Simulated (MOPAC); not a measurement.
# C3H5BCl2 (SMILES C=CCB(Cl)Cl) at PM6-DH2X

Aim: the adiabatic ionisation energy of C3H5BCl2 at PM6-DH2X, from 2 runs. 

The calculation is run with MOPAC 23.2.5.

13 further runs of the same task are left out: 4 that didn't finish, 9 set aside as unsound or not needed.

## Step 1: The molecule

C3H5BCl2: 11 atoms, total charge 0, spin state singlet. SMILES: `C=CCB(Cl)Cl`. All atoms were displaced at random from a relaxed shape. The run starts from this shape.

Bond lengths: C1–C2 1.314 Å, C2–C3 1.509 Å, C3–B4 1.561 Å, B4–Cl5 1.754 Å, B4–Cl6 1.752 Å, C1–H7 1.076 Å, C1–H8 1.107 Å, C2–H9 1.096 Å, C3–H10 1.099 Å, C3–H11 1.092 Å. Some angles: C1–C2–C3 125.1°, C2–C3–B4 107.2°, C3–B4–Cl5 121.9°, C3–B4–Cl6 120.7°, Cl5–B4–Cl6 117.4°, C1–C2–H9 118.6°, C3–C2–H9 116.3°, C2–C1–H7 121.2°, C2–C1–H8 121.2°, C2–C3–H10 109.8°.

## Step 2: A structure relaxation at PM6-DH2X

The input, calc.mop:

```
PM6-DH2X MULLIK GNORM=0.01 EF CYCLES=300 DISP PRECISE AUX(PRECISION=6) THREADS=1
job C3H5BCl2

C -1.232487 1 -1.091976 1 0.781949 1
C -0.703564 1 -0.493019 1 -0.261146 1
C 0.763836 1 -0.187136 1 -0.433022 1
B 0.946345 1 1.346910 1 -0.207391 1
Cl 1.598289 1 1.993249 1 1.287646 1
Cl 0.470027 1 2.494977 1 -1.442062 1
H -2.292324 1 -1.266427 1 0.846761 1
H -0.600855 1 -1.459711 1 1.613965 1
H -1.370205 1 -0.130675 1 -1.051844 1
H 1.087034 1 -0.473539 1 -1.443727 1
H 1.356957 1 -0.770647 1 0.274309 1
```

The run is started by

```console
$ mopac calc.mop
```

calc.out:

```text
MOPAC v23.2.5
PM6-DH2X CALCULATION RESULTS
[...]
 *  GNORM      - EXIT WHEN GRADIENT NORM DROPS BELOW 0.010
[...]
           Empirical Formula: C3 H5 B Cl2  =    11 atoms
      MOLECULAR POINT GROUP   :   C1
[...]
 CYCLE:     1 TIME:   0.008 TIME LEFT:  2.00D  GRAD.:   172.705 HEAT: -58.48451
[...]
 CYCLE:    79 TIME:   0.008 TIME LEFT:  2.00D  GRAD.:     0.010 HEAT: -60.82215
[...]
     SCF FIELD WAS ACHIEVED
[...]
                              SUM =        -60.82215 KCAL/MOL = FINAL HEAT OF FORMATION
          TOTAL ENERGY            =      -1001.70547 EV
          ELECTRONIC ENERGY       =      -3515.67700 EV
          CORE-CORE REPULSION     =       2513.97153 EV
          COSMO AREA              =        146.53 SQUARE ANGSTROMS
          COSMO VOLUME            =        141.76 CUBIC ANGSTROMS
          GRADIENT NORM           =          0.00967          =       0.00292 PER ATOM
          IONIZATION POTENTIAL    =         10.172159 EV
          HOMO LUMO ENERGIES (EV) =        -10.172 -0.516
          NO. OF FILLED LEVELS    =         17
          MOLECULAR WEIGHT        =        122.7885         POINT GROUP:  C1
[...]
              NET ATOMIC CHARGES AND DIPOLE CONTRIBUTIONS
  ATOM NO.   TYPE          CHARGE      No. of ELECS.   s-Pop       p-Pop       d-Pop
    1          C          -0.365974        4.3660     1.12083     3.24514
    2          C          -0.057858        4.0579     1.10154     2.95632
    3          C          -0.429692        4.4297     1.09583     3.33387
    4          B           0.343737        2.6563     1.02433     1.63194
    5         Cl          -0.144891        7.1449     1.99137     5.15039     0.00313
    6         Cl          -0.146106        7.1461     1.99139     5.15155     0.00317
    7          H           0.156095        0.8439     0.84391
    8          H           0.158819        0.8412     0.84118
    9          H           0.139531        0.8605     0.86047
   10          H           0.171420        0.8286     0.82858
   11          H           0.174918        0.8251     0.82508
 DIPOLE           X         Y         Z       TOTAL
 POINT-CHG.    -0.041    -1.664    -0.528     1.746
 HYBRID         0.021     0.165     0.090     0.189
 SUM           -0.020    -1.499    -0.437     1.562
[...]
 * JOB ENDED NORMALLY *
[...]
```

It took 0.64 s on 1 thread of Arm Neoverse N1, shared host.

Steps, from the record of the run:

```csv
step,energy from the first frame kept (eV),largest force (eV/Å)
0,0.0000,5.3502
4,-0.0872,0.2450
8,-0.0920,0.0700
12,-0.0926,0.0295
16,-0.0931,0.0801
20,-0.0941,0.1077
24,-0.0956,0.0569
28,-0.0971,0.0322
32,-0.0987,0.0571
36,-0.1002,0.0941
40,-0.1012,0.0269
44,-0.1013,0.0171
48,-0.1014,0.0042
52,-0.1014,0.0026
56,-0.1014,0.0011
60,-0.1014,0.0003
64,-0.1014,0.0006
68,-0.1014,0.0013
72,-0.1014,0.0010
76,-0.1014,0.0004
78,-0.1014,0.0002
```

After the run. Bond lengths: C1–C2 1.333 Å, C2–C3 1.491 Å, C3–B4 1.567 Å, B4–Cl5 1.741 Å, B4–Cl6 1.741 Å, C1–H7 1.081 Å, C1–H8 1.081 Å, C2–H9 1.093 Å, C3–H10 1.104 Å, C3–H11 1.105 Å. Some angles: C1–C2–C3 123.5°, C2–C3–B4 104.0°, C3–B4–Cl5 121.7°, C3–B4–Cl6 121.4°, Cl5–B4–Cl6 116.9°, C1–C2–H9 121.5°, C3–C2–H9 115.0°, C2–C1–H7 123.1°, C2–C1–H8 124.0°, C2–C3–H10 112.4°.

## Step 3: The doublet cation: a structure relaxation at PM6-DH2X

The input, job.mop:

```
PM6-DH2X UHF CYCLES=300 CHARGE=1 DISP DOUBLET GNORM=0.05 AUX(PRECISION=9) THREADS=1
C3H5BCl2

C     -1.183224 1    -0.830666 1     0.823697 1
C     -0.624835 1    -0.556756 1    -0.355068 1
C      0.822118 1    -0.238161 1    -0.525809 1
B      0.913884 1     1.292705 1    -0.205748 1
Cl     1.534547 1     1.872984 1     1.313349 1
Cl     0.379411 1     2.492943 1    -1.348368 1
H     -2.235078 1    -1.048467 1     0.942443 1
H     -0.639744 1    -0.861544 1     1.757753 1
H     -1.214392 1    -0.538100 1    -1.275803 1
H      1.178545 1    -0.435777 1    -1.552209 1
H      1.470026 1    -0.820152 1     0.154190 1
```

The run is started by

```console
$ mopac job.mop
```

job.out:

```text
MOPAC v23.2.5
PM6-DH2X CALCULATION RESULTS
[...]
 *  GNORM      - EXIT WHEN GRADIENT NORM DROPS BELOW 0.050
[...]
           Empirical Formula: C3 H5 B Cl2  =    11 atoms
      MOLECULAR POINT GROUP   :   C1
[...]
 CYCLE:     1 TIME:   0.016 TIME LEFT:  2.00D  GRAD.:   191.899 HEAT:  164.2713
[...]
 CYCLE:    89 TIME:   0.008 TIME LEFT:  2.00D  GRAD.:     0.033 HEAT:  152.9596
[...]
     SCF FIELD WAS ACHIEVED
[...]
                              SUM =        152.95964 KCAL/MOL = FINAL HEAT OF FORMATION
          TOTAL ENERGY            =       -992.44216 EV
          ELECTRONIC ENERGY       =      -3488.50308 EV
          CORE-CORE REPULSION     =       2496.06092 EV
          COSMO AREA              =        147.00 SQUARE ANGSTROMS
          COSMO VOLUME            =        140.67 CUBIC ANGSTROMS
          GRADIENT NORM           =          0.03346          =       0.01009 PER ATOM
          IONIZATION POTENTIAL    =         15.231939 EV
          ALPHA SOMO LUMO (EV)    =        -15.232 -6.503
          BETA  SOMO LUMO (EV)    =        -15.422 -8.091
          NO. OF ALPHA ELECTRONS  =         17
          NO. OF BETA  ELECTRONS  =         16
          MOLECULAR WEIGHT        =        122.7885         POINT GROUP:  C1
[...]
              NET ATOMIC CHARGES AND DIPOLE CONTRIBUTIONS
  ATOM NO.   TYPE          CHARGE      No. of ELECS.   s-Pop       p-Pop       d-Pop
    1          C          -0.163912        4.1639     1.18363     2.98028
    2          C           0.237412        3.7626     1.15305     2.60953
    3          C          -0.576369        4.5764     1.12184     3.45453
    4          B           0.348256        2.6517     0.98880     1.66294
    5         Cl           0.045388        6.9546     1.99159     4.95942     0.00360
    6         Cl          -0.011327        7.0113     1.99207     5.01547     0.00379
    7          H           0.217473        0.7825     0.78253
    8          H           0.212464        0.7875     0.78754
    9          H           0.193595        0.8064     0.80641
   10          H           0.261168        0.7388     0.73883
   11          H           0.235853        0.7641     0.76415
 DIPOLE           X         Y         Z       TOTAL
 POINT-CHG.    -3.772    -6.265     0.231     7.316
 HYBRID         0.027    -0.335    -0.061     0.341
 SUM           -3.745    -6.600     0.170     7.590
[...]
                    (S**2)  =    0.764418
[...]
 * JOB ENDED NORMALLY *
[...]
```

Wall time 1 s (1 thread of Arm Neoverse N1, shared host).

Step by step:

```csv
step,energy from the first frame kept (eV),largest force (eV/Å)
0,0.0000,5.7209
4,-0.4092,0.4761
8,-0.4405,0.4093
12,-0.4491,0.0614
16,-0.4590,0.1534
20,-0.4737,0.0795
24,-0.4762,0.0449
28,-0.4796,0.1334
32,-0.4815,0.0171
36,-0.4818,0.0122
40,-0.4819,0.0103
44,-0.4819,0.0115
48,-0.4822,0.0313
52,-0.4850,0.0540
56,-0.4877,0.1073
60,-0.4898,0.0631
64,-0.4903,0.0174
68,-0.4905,0.0062
72,-0.4905,0.0354
76,-0.4905,0.0042
80,-0.4905,0.0011
84,-0.4905,0.0014
88,-0.4905,0.0010
```

After the run. Bond lengths: C1–C2 1.404 Å, C2–C3 1.418 Å, C3–B4 1.646 Å, B4–Cl5 1.692 Å, B4–Cl6 1.705 Å, C1–H7 1.094 Å, C1–H8 1.092 Å, C2–H9 1.114 Å, C3–H10 1.126 Å, C3–H11 1.114 Å. Some angles: C1–C2–C3 123.1°, C2–C3–B4 107.6°, C3–B4–Cl5 116.3°, C3–B4–Cl6 117.6°, Cl5–B4–Cl6 126.1°, C1–C2–H9 118.2°, C3–C2–H9 118.6°, C2–C1–H7 122.3°, C2–C1–H8 123.6°, C2–C3–H10 116.2°.

## Step 4: What came out

Level: PM6-DH2X.

| quantity | value |
| --- | --- |
| run 1, PM6-DH2X: total energy at the end | -36.81200 Eh |
| run 1, PM6-DH2X: dipole moment | 1.56 D |
| run 1, PM6-DH2X: HOMO energy | -10.17 eV |
| run 1, PM6-DH2X: LUMO energy | -0.52 eV |
| run 1, PM6-DH2X: HOMO–LUMO gap | 9.66 eV |
| run 1, PM6-DH2X: dispersion energy | -5.21 kJ/mol |
| run 1, PM6-DH2X: heat of formation | -60.8 kcal/mol |
| doublet cation: total energy at the end | -36.47158 Eh |
| doublet cation: HOMO energy (over α and β) | -15.23 eV |
| doublet cation: LUMO energy (over α and β) | -8.09 eV |
| doublet cation: dispersion energy | -4.52 kJ/mol |
| doublet cation: heat of formation | 153.0 kcal/mol |
| doublet cation: ⟨S²⟩ | 0.764 |
| adiabatic ionisation energy (to the doublet cation, no zero-point term) | 9.270 eV |

In words: The adiabatic ionisation energy (to the doublet cation, no zero-point term) is 9.27 eV (894 kJ/mol). The optimisation (run 1, PM6-DH2X) took 78 steps and changed the energy by -0.101 eV. The optimisation (doublet cation) took 88 steps and changed the energy by -0.491 eV.
